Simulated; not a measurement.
**GePbSe2: how the settings move a single-point run**

Aim: see which settings change the result for GePbSe2, by how much, and at what cost. The cell is built on a prototype (ordering on rocksalt) and needn't be the phase found in nature.

Program: an electronic-structure code. Level of theory: reference: DFT, PBE, plane waves, PAW. These are calculated values, not measurements.

## 1. The starting structure

The structure is trigonal, space group R-3m (No. 166). The conventional cell has a = 4.159 Å, b = 4.159 Å, c = 20.607 Å, α = 90.00°, β = 90.00°, γ = 120.00°. Ge (site symmetry -3m) is surrounded by 6 Se at 2.85 Å. Pb (site symmetry -3m) is surrounded by 6 Se at 3.06 Å. Se (site symmetry 3m) has 3 Ge at 2.85 Å and 3 Pb at 3.06 Å as nearest neighbours.

As a file:

```
Ge Pb Se
1.0
     2.07965    1.20068    6.86897
    -2.07965    1.20068    6.86897
     0.00000   -2.40137    6.86897
Ge Pb Se
1 1 2
Direct
  0.00000 0.00000 0.00000
  0.50000 0.50000 0.50000
  0.25861 0.25861 0.25861
  0.74139 0.74139 0.74139
```

## 2. Baseline

input.yaml reads:

```yaml
crystal:
  lattice:
    - [2.0796469279, 1.2006847137, 6.8689716582]
    - [-2.0796469279, 1.2006847137, 6.8689716582]
    - [0.0, -2.4013694273, 6.8689716582]
  atoms:
    - { symbol: Ge, position: [1.0, 0.0, 0.0] }
    - { symbol: Pb, position: [0.5, 0.5, 0.5] }
    - { symbol: Se, position: [0.2586079005, 0.2586079005, 0.2586079005] }
    - { symbol: Se, position: [0.7413920995, 0.7413920995, 0.7413920995] }
kpoints:
  mp_grid: { grid: [6, 6, 6] }
hamiltonian:
  xc: pbe
scf:
  occupations: { method: fermi_dirac, width: 0.02 }
  n_extra_bands: 5
output:
  forces: true
  stress: true
  eigenvalues: true
```

Launch:

```console
$ dft run input.yaml --threads 4 --pin off --max-ram 3686MiB --backend cpu --events-out ev --progress --plain --runs-dir out
```

Log (excerpt; [...] marks lines left out):

```text
Warning: RAYON_NUM_THREADS=4 ignored (pool sized by the plan → 4); use --threads N
[...]
scf.n_extra_bands = 5 over 30 filled bands (N_el = 60.0): the run solves 35 bands
[...]
Pseudopotentials: kind: paw
Pseudopotential: Ge, paw, valence charge 14, recommended cutoff 420 eV (normal), Ge.paw
Pseudopotential: Pb, paw, valence charge 14, recommended cutoff 420 eV (normal), Pb.paw
Pseudopotential: Se, paw, valence charge 16, recommended cutoff 420 eV (normal), Se.paw
Functional definition: PBE
[...]
Crystal: 4 atoms, lattice volume = 102.911 Å³
Basis set: ecut = 420 eV, 1961 PW (Γ), FFT grids on a1−a3, a2−a3, a3, exchange–correlation on 60×60×100 points (8 copies of the dense FFT grid, shifted against one another)
Bands: 35, of which v1, the nominal top of the filled ones, is band 30 counted from 1 (29 counted from 0)
Symmetry: 12 space group operations
Space group: R-3m (ITA 166), of the structure as read, at distance tolerance 4.7e-5 Å
k-points: 32 of 216
[...]
SCF iter   1: F=—  HF=-27141.018772 eV  |F-HF|=—  |Δ(HF+E_count)|=         —  Δρ=1.24e-3  dr2=2.65e-3  ethr=1.77e-3  ⟨swp⟩=7.0  Hψ=4296  notcnv=0
[...]
SCF iter   6: F=-27141.016612 eV  HF=-27141.016612 eV  |F-HF|=9.33e-8  |Δ(HF+E_count)|=   4.04e-7  Δρ=7.78e-6  dr2=5.86e-8  ethr=1.67e-10  ⟨swp⟩=8.5  Hψ=4908  notcnv=0
[...]
SCF converged after 6 iterations
Free energy (F): -27141.016612 eV
[...]
E sigma→0 (E₀):  -27141.016499 eV
Entropy (-TS):   -0.000228 eV (-0.057 meV/atom)
Fermi energy:    9.156682 eV
[...]
--- Forces (eV/Å), atoms counted from 1 ---
  atom   1  Ge     0.00000000    -0.00000000     0.00000000
  atom   2  Pb    -0.00000000     0.00000000     0.00000000
  atom   3  Se     0.00000000     0.00000000     0.03406344
  atom   4  Se     0.00000000    -0.00000000    -0.03406344
[...]
--- Stress (GPa, compression-positive) ---
        1.071773       0.000000       0.000000
        0.000000       1.071773      -0.000000
        0.000000      -0.000000       1.067802
  P = ⅓ Tr σ = 1.0704 GPa (10.704 kbar)
--- Band table (eV; the first three rows and the last of 32) ---
[...]
```

Run time: 3.2 s. Hardware: 4 threads of Arm Neoverse N1, shared host; peak memory 0.48 GiB.

## 3. Variant: occupations.method cold, occupations.width 0.001

Edit input.yaml of step 2 so:

```diff
@@ -15,3 +15,3 @@
 scf:
-  occupations: { method: fermi_dirac, width: 0.02 }
+  occupations: { method: cold, width: 0.001 }
   n_extra_bands: 5
```

Launch:

```console
$ dft run input.yaml --threads 4 --pin off --max-ram 3686MiB --backend cpu --events-out ev --progress --plain --runs-dir out
```

Log (excerpt; [...] marks lines left out):

```text
Warning: RAYON_NUM_THREADS=4 ignored (pool sized by the plan → 4); use --threads N
[...]
scf.n_extra_bands = 5 over 30 filled bands (N_el = 60.0): the run solves 35 bands
[...]
[... 5 set-up lines as earlier in the session ...]
[...]
Crystal: 4 atoms, lattice volume = 102.911 Å³
Basis set: ecut = 420 eV, 1961 PW (Γ), FFT grids on a1−a3, a2−a3, a3, exchange–correlation on 60×60×100 points (8 copies of the dense FFT grid, shifted against one another)
Bands: 35, of which v1, the nominal top of the filled ones, is band 30 counted from 1 (29 counted from 0)
[... 1 set-up line as earlier in the session ...]
[...]
Free energy (F): -27141.016556 eV
[...]
E sigma→0 (E₀):  -27141.016556 eV
Fermi energy:    9.154936 eV
Step filling:    the computed levels leave a gap of 0.1234 eV = 123.4 smearing widths at the electron count; against every level under it full and every level over it empty, smearing changes F+E_penalty+E_count by +0.00e0 meV and its σ→0 estimate by +0.00e0 meV
[...]
--- Forces (eV/Å), atoms counted from 1 ---
  atom   1  Ge    -0.00000000     0.00000000    -0.00000000
  atom   2  Pb     0.00000000    -0.00000000     0.00000000
  atom   3  Se     0.00000000     0.00000000     0.03413824
  atom   4  Se     0.00000000    -0.00000000    -0.03413824
[...]
--- Stress (GPa, compression-positive) ---
        1.080748       0.000000       0.000000
        0.000000       1.080748      -0.000000
        0.000000      -0.000000       1.069563
  P = ⅓ Tr σ = 1.0770 GPa (10.770 kbar)
--- Band table (eV; the first three rows and the last of 32) ---
[...]
```

It took 3.5 s on 4 threads of Arm Neoverse N1, shared host; peak memory 0.48 GiB.

Changing the smearing hardly moves the energy: 0.0 meV/atom.

## 4. Variant: occupations.width 0.001

Edit input.yaml of step 2 so:

```diff
@@ -15,3 +15,3 @@
 scf:
-  occupations: { method: fermi_dirac, width: 0.02 }
+  occupations: { method: fermi_dirac, width: 0.001 }
   n_extra_bands: 5
```

Launch:

```console
$ dft run input.yaml --threads 4 --pin off --max-ram 3686MiB --backend cpu --events-out ev --progress --plain --runs-dir out
```

Log (excerpt; [...] marks lines left out):

```text
Warning: RAYON_NUM_THREADS=4 ignored (pool sized by the plan → 4); use --threads N
[...]
scf.n_extra_bands = 5 over 30 filled bands (N_el = 60.0): the run solves 35 bands
[...]
[... 5 set-up lines as earlier in the session ...]
[...]
Crystal: 4 atoms, lattice volume = 102.911 Å³
Basis set: ecut = 420 eV, 1961 PW (Γ), FFT grids on a1−a3, a2−a3, a3, exchange–correlation on 60×60×100 points (8 copies of the dense FFT grid, shifted against one another)
Bands: 35, of which v1, the nominal top of the filled ones, is band 30 counted from 1 (29 counted from 0)
[... 2 set-up lines as earlier in the session ...]
k-points: 32 of 216
[...]
SCF iter   1: F=—  HF=-27141.018642 eV  |F-HF|=—  |Δ(HF+E_count)|=         —  Δρ=1.26e-3  dr2=2.71e-3  ethr=1.77e-3  ⟨swp⟩=7.0  Hψ=4296  notcnv=0
[...]
SCF iter   6: F=-27141.016556 eV  HF=-27141.016556 eV  |F-HF|=9.50e-8  |Δ(HF+E_count)|=   4.53e-7  Δρ=7.77e-6  dr2=5.90e-8  ethr=1.67e-10  ⟨swp⟩=8.7  Hψ=4720  notcnv=0
[...]
SCF converged after 6 iterations
Free energy (F): -27141.016556 eV
[...]
E sigma→0 (E₀):  -27141.016556 eV
Fermi energy:    9.154239 eV
[...]
--- Forces (eV/Å), atoms counted from 1 ---
  atom   1  Ge    -0.00000000     0.00000000    -0.00000000
  atom   2  Pb     0.00000000    -0.00000000     0.00000000
  atom   3  Se     0.00000000     0.00000000     0.03413824
  atom   4  Se     0.00000000    -0.00000000    -0.03413824
[...]
--- Stress (GPa, compression-positive) ---
        1.080748       0.000000       0.000000
        0.000000       1.080748      -0.000000
        0.000000      -0.000000       1.069563
  P = ⅓ Tr σ = 1.0770 GPa (10.770 kbar)
--- Band table (eV; the first three rows and the last of 32) ---
[...]
```

Wall time 3.4 s (4 threads of Arm Neoverse N1, shared host); peak memory 0.48 GiB.

Changing the smearing hardly moves the energy: 0.0 meV/atom.

## 5. Variant: ecutwfc 300

Edit input.yaml of step 2 so:

```diff
@@ -21 +21,3 @@
   eigenvalues: true
+basis:
+  ecutwfc: 300
```

Launch:

```console
$ dft run input.yaml --threads 4 --pin off --max-ram 3686MiB --backend cpu --events-out ev --progress --plain --runs-dir out
```

Log (excerpt; [...] marks lines left out):

```text
Warning: basis.ecutwfc = 300 eV is below the records' recommended 420 eV, and the density's cutoff is lower with it unless basis.ecutrho_ratio is high enough to keep the records' density cutoff: compare with a run at a higher cutoff
Warning: RAYON_NUM_THREADS=4 ignored (pool sized by the plan → 4); use --threads N
[...]
scf.n_extra_bands = 5 over 30 filled bands (N_el = 60.0): the run solves 35 bands
[...]
[... 5 set-up lines as earlier in the session ...]
[...]
Crystal: 4 atoms, lattice volume = 102.911 Å³
Basis set: ecut = 300 eV, 1219 PW (Γ), FFT grids on a1−a3, a2−a3, a3, exchange–correlation on 48×48×90 points (8 copies of the dense FFT grid, shifted against one another)
[...]
[... 2 set-up lines as earlier in the session ...]
k-points: 32 of 216
[...]
SCF iter   1: F=—  HF=-27140.805048 eV  |F-HF|=—  |Δ(HF+E_count)|=         —  Δρ=2.03e-3  dr2=3.91e-3  ethr=1.77e-3  ⟨swp⟩=6.8  Hψ=4152  notcnv=0
[...]
SCF iter   7: F=-27140.796267 eV  HF=-27140.796267 eV  |F-HF|=2.44e-9  |Δ(HF+E_count)|=   3.85e-7  Δρ=4.88e-6  dr2=4.51e-8  ethr=1.67e-10  ⟨swp⟩=7.2  Hψ=4809  notcnv=0
[...]
SCF converged after 7 iterations
Free energy (F): -27140.796267 eV
[...]
E sigma→0 (E₀):  -27140.796158 eV
Entropy (-TS):   -0.000219 eV (-0.055 meV/atom)
Fermi energy:    9.153007 eV
[...]
--- Forces (eV/Å), atoms counted from 1 ---
  atom   1  Ge     0.00000000     0.00000000     0.00000000
  atom   2  Pb    -0.00000000     0.00000000     0.00000000
  atom   3  Se     0.00000000     0.00000000     0.02777563
  atom   4  Se     0.00000000    -0.00000000    -0.02777563
[...]
--- Stress (GPa, compression-positive) ---
        1.107085       0.000000       0.000000
        0.000000       1.107085      -0.000000
        0.000000      -0.000000       1.104344
  P = ⅓ Tr σ = 1.1062 GPa (11.062 kbar)
--- Band table (eV; the first three rows and the last of 32) ---
[...]
```

It took 2.3 s on 4 threads of Arm Neoverse N1, shared host; peak memory 0.42 GiB.

Changing the cutoff moves the energy by +55.1 meV/atom. The lower cutoff gives the higher energy: the smaller basis describes the state less well. The log warns that the cutoff is under what these potentials recommend, so the shift is basis error.

## 6. Changed: xc_grid 1

Edit input.yaml of step 2 so:

```diff
@@ -21 +21,3 @@
   eigenvalues: true
+basis:
+  xc_grid: 1
```

Launch:

```console
$ dft run input.yaml --threads 4 --pin off --max-ram 3686MiB --backend cpu --events-out ev --progress --plain --runs-dir out
```

Log (excerpt; [...] marks lines left out):

```text
Warning: RAYON_NUM_THREADS=4 ignored (pool sized by the plan → 4); use --threads N
[...]
scf.n_extra_bands = 5 over 30 filled bands (N_el = 60.0): the run solves 35 bands
[...]
[... 5 set-up lines as earlier in the session ...]
[...]
Crystal: 4 atoms, lattice volume = 102.911 Å³
Basis set: ecut = 420 eV, 1961 PW (Γ), FFT grids on a1−a3, a2−a3, a3
Bands: 35, of which v1, the nominal top of the filled ones, is band 30 counted from 1 (29 counted from 0)
[... 2 set-up lines as earlier in the session ...]
k-points: 32 of 216
[...]
SCF iter   1: F=—  HF=-27141.018782 eV  |F-HF|=—  |Δ(HF+E_count)|=         —  Δρ=1.24e-3  dr2=2.65e-3  ethr=1.77e-3  ⟨swp⟩=7.0  Hψ=4296  notcnv=0
[...]
SCF iter   6: F=-27141.016615 eV  HF=-27141.016615 eV  |F-HF|=9.33e-8  |Δ(HF+E_count)|=   4.04e-7  Δρ=7.78e-6  dr2=5.85e-8  ethr=1.67e-10  ⟨swp⟩=8.5  Hψ=4917  notcnv=0
[...]
SCF converged after 6 iterations
Free energy (F): -27141.016615 eV
[...]
E sigma→0 (E₀):  -27141.016501 eV
Entropy (-TS):   -0.000227 eV (-0.057 meV/atom)
Fermi energy:    9.156686 eV
[...]
--- Forces (eV/Å), atoms counted from 1 ---
  atom   1  Ge     0.00000000    -0.00000000     0.00000000
  atom   2  Pb     0.00000000     0.00000000    -0.00000000
  atom   3  Se     0.00000000     0.00000000     0.03408154
  atom   4  Se     0.00000000    -0.00000000    -0.03408154
[...]
--- Stress (GPa, compression-positive) ---
        1.071830       0.000000       0.000000
        0.000000       1.071830      -0.000000
        0.000000      -0.000000       1.067931
  P = ⅓ Tr σ = 1.0705 GPa (10.705 kbar)
--- Band table (eV; the first three rows and the last of 32) ---
[...]
```

Wall time 3.1 s (4 threads of Arm Neoverse N1, shared host); peak memory 0.47 GiB.

Changing the numerical grids hardly moves the energy: 0.0 meV/atom.

## 7. Variant: xc_grid 3

Edit input.yaml of step 2 so:

```diff
@@ -21 +21,3 @@
   eigenvalues: true
+basis:
+  xc_grid: 3
```

Launch:

```console
$ dft run input.yaml --threads 4 --pin off --max-ram 3686MiB --backend cpu --events-out ev --progress --plain --runs-dir out
```

Log (excerpt; [...] marks lines left out):

```text
Warning: RAYON_NUM_THREADS=4 ignored (pool sized by the plan → 4); use --threads N
[...]
scf.n_extra_bands = 5 over 30 filled bands (N_el = 60.0): the run solves 35 bands
[...]
[... 5 set-up lines as earlier in the session ...]
[...]
Crystal: 4 atoms, lattice volume = 102.911 Å³
Basis set: ecut = 420 eV, 1961 PW (Γ), FFT grids on a1−a3, a2−a3, a3, exchange–correlation on 90×90×150 points (27 copies of the dense FFT grid, shifted against one another)
Bands: 35, of which v1, the nominal top of the filled ones, is band 30 counted from 1 (29 counted from 0)
[... 1 set-up line as earlier in the session ...]
[...]
k-points: 32 of 216
[...]
SCF iter   1: F=—  HF=-27141.018783 eV  |F-HF|=—  |Δ(HF+E_count)|=         —  Δρ=1.24e-3  dr2=2.65e-3  ethr=1.77e-3  ⟨swp⟩=7.0  Hψ=4296  notcnv=0
[...]
SCF iter   6: F=-27141.016615 eV  HF=-27141.016615 eV  |F-HF|=9.33e-8  |Δ(HF+E_count)|=   4.03e-7  Δρ=7.77e-6  dr2=5.85e-8  ethr=1.67e-10  ⟨swp⟩=8.5  Hψ=4906  notcnv=0
[...]
SCF converged after 6 iterations
Free energy (F): -27141.016615 eV
[...]
E sigma→0 (E₀):  -27141.016502 eV
Entropy (-TS):   -0.000228 eV (-0.057 meV/atom)
Fermi energy:    9.156682 eV
[...]
--- Forces (eV/Å), atoms counted from 1 ---
  atom   1  Ge     0.00000000    -0.00000000     0.00000000
  atom   2  Pb     0.00000000    -0.00000000     0.00000000
  atom   3  Se     0.00000000     0.00000000     0.03406359
  atom   4  Se     0.00000000    -0.00000000    -0.03406359
[...]
--- Stress (GPa, compression-positive) ---
        1.071771       0.000000       0.000000
        0.000000       1.071771      -0.000000
        0.000000      -0.000000       1.067800
  P = ⅓ Tr σ = 1.0704 GPa (10.704 kbar)
--- Band table (eV; the first three rows and the last of 32) ---
[...]
```

Run time: 3.2 s. Hardware: 4 threads of Arm Neoverse N1, shared host; peak memory 0.51 GiB.

Changing the numerical grids hardly moves the energy: 0.0 meV/atom.

## 8. Variant: ecutwfc 600

Edit input.yaml of step 2 so:

```diff
@@ -21 +21,3 @@
   eigenvalues: true
+basis:
+  ecutwfc: 600
```

Launch:

```console
$ dft run input.yaml --threads 4 --pin off --max-ram 3686MiB --backend cpu --events-out ev --progress --plain --runs-dir out
```

Log (excerpt; [...] marks lines left out):

```text
Warning: RAYON_NUM_THREADS=4 ignored (pool sized by the plan → 4); use --threads N
[...]
scf.n_extra_bands = 5 over 30 filled bands (N_el = 60.0): the run solves 35 bands
[...]
[... 5 set-up lines as earlier in the session ...]
[...]
Crystal: 4 atoms, lattice volume = 102.911 Å³
Basis set: ecut = 600 eV, 3423 PW (Γ), FFT grids on a1−a3, a2−a3, a3, exchange–correlation on 72×72×120 points (8 copies of the dense FFT grid, shifted against one another)
Bands: 35, of which v1, the nominal top of the filled ones, is band 30 counted from 1 (29 counted from 0)
[... 1 set-up line as earlier in the session ...]
[...]
k-points: 32 of 216
[...]
SCF iter   1: F=—  HF=-27141.021366 eV  |F-HF|=—  |Δ(HF+E_count)|=         —  Δρ=1.26e-3  dr2=2.67e-3  ethr=1.77e-3  ⟨swp⟩=7.0  Hψ=4302  notcnv=0
[...]
SCF iter   6: F=-27141.019437 eV  HF=-27141.019437 eV  |F-HF|=1.07e-7  |Δ(HF+E_count)|=   4.17e-7  Δρ=8.48e-6  dr2=6.90e-8  ethr=1.67e-10  ⟨swp⟩=8.7  Hψ=5012  notcnv=0
[...]
SCF converged after 6 iterations
Free energy (F): -27141.019437 eV
[...]
E sigma→0 (E₀):  -27141.019323 eV
Entropy (-TS):   -0.000228 eV (-0.057 meV/atom)
Fermi energy:    9.156516 eV
[...]
--- Forces (eV/Å), atoms counted from 1 ---
  atom   1  Ge     0.00000000    -0.00000000     0.00000000
  atom   2  Pb    -0.00000000     0.00000000     0.00000000
  atom   3  Se     0.00000000     0.00000000     0.03411365
  atom   4  Se     0.00000000    -0.00000000    -0.03411365
[...]
--- Stress (GPa, compression-positive) ---
        1.069923       0.000000       0.000000
        0.000000       1.069923      -0.000000
        0.000000      -0.000000       1.066082
  P = ⅓ Tr σ = 1.0686 GPa (10.686 kbar)
--- Band table (eV; the first three rows and the last of 32) ---
[...]
```

Wall time 5 s (4 threads of Arm Neoverse N1, shared host); peak memory 0.59 GiB.

Changing the cutoff moves the energy by -0.7 meV/atom. More plane waves (600 against 420 eV) lower the energy, so the reference carries about that much basis error. Cost: 5 s against 3.2 s.

## 9. Comparison

```
                                                run     ending       energy change  pressure (GPa)  gap (eV)  force (eV/Å)  cycles   time
                                          reference  converged                   0             1.1      0.12          0.03       6  3.2 s
1: occupations.method cold, occupations.width 0.001  converged  0.0 meV/atom (σ→0)             1.1      0.12          0.03       6  3.5 s
                         2: occupations.width 0.001  converged  0.0 meV/atom (σ→0)             1.1      0.12          0.03       6  3.4 s
                                     3: ecutwfc 300  converged      +55.1 meV/atom             1.1      0.13          0.03       7  2.3 s
                                       4: xc_grid 1  converged        0.0 meV/atom             1.1      0.12          0.03       6  3.1 s
                                       5: xc_grid 3  converged        0.0 meV/atom             1.1      0.12          0.03       6  3.2 s
                                     6: ecutwfc 600  converged       -0.7 meV/atom             1.1      0.12          0.03       6    5 s
```

Residual by cycle in the longest SCF loop of each run; runs are numbered as in the table. The quantity is the density residual dr2, in eV.

```
cycle  reference    run 1    run 2    run 3    run 4    run 5    run 6
    1    0.00265  0.00271  0.00271  0.00391  0.00265  0.00265  0.00267
    2     3.9e-4   4.0e-4   4.0e-4  0.00176   3.9e-4   3.9e-4   4.0e-4
    3     6.2e-5   6.4e-5   6.4e-5   1.9e-4   6.2e-5   6.2e-5   5.7e-5
    4     5.7e-6   5.9e-6   5.9e-6   1.9e-5   5.7e-6   5.7e-6   6.2e-6
    5     5.9e-7   6.1e-7   6.1e-7   1.6e-6   5.9e-7   5.9e-7   6.7e-7
    6     5.9e-8   5.9e-8   5.9e-8   2.2e-7   5.9e-8   5.9e-8   6.9e-8
    7          -        -        -   4.5e-8        -        -        -
```

What this shows: Run 3 ran under the cutoff that the potentials recommend, as the log warns, so basis error is mixed into its values. Of the variants the dearest is «ecutwfc 600» (5 s), the cheapest «ecutwfc 300» (2.3 s), on a shared host. The gap of the reference lacks spin-orbit coupling, though the cell holds Pb.
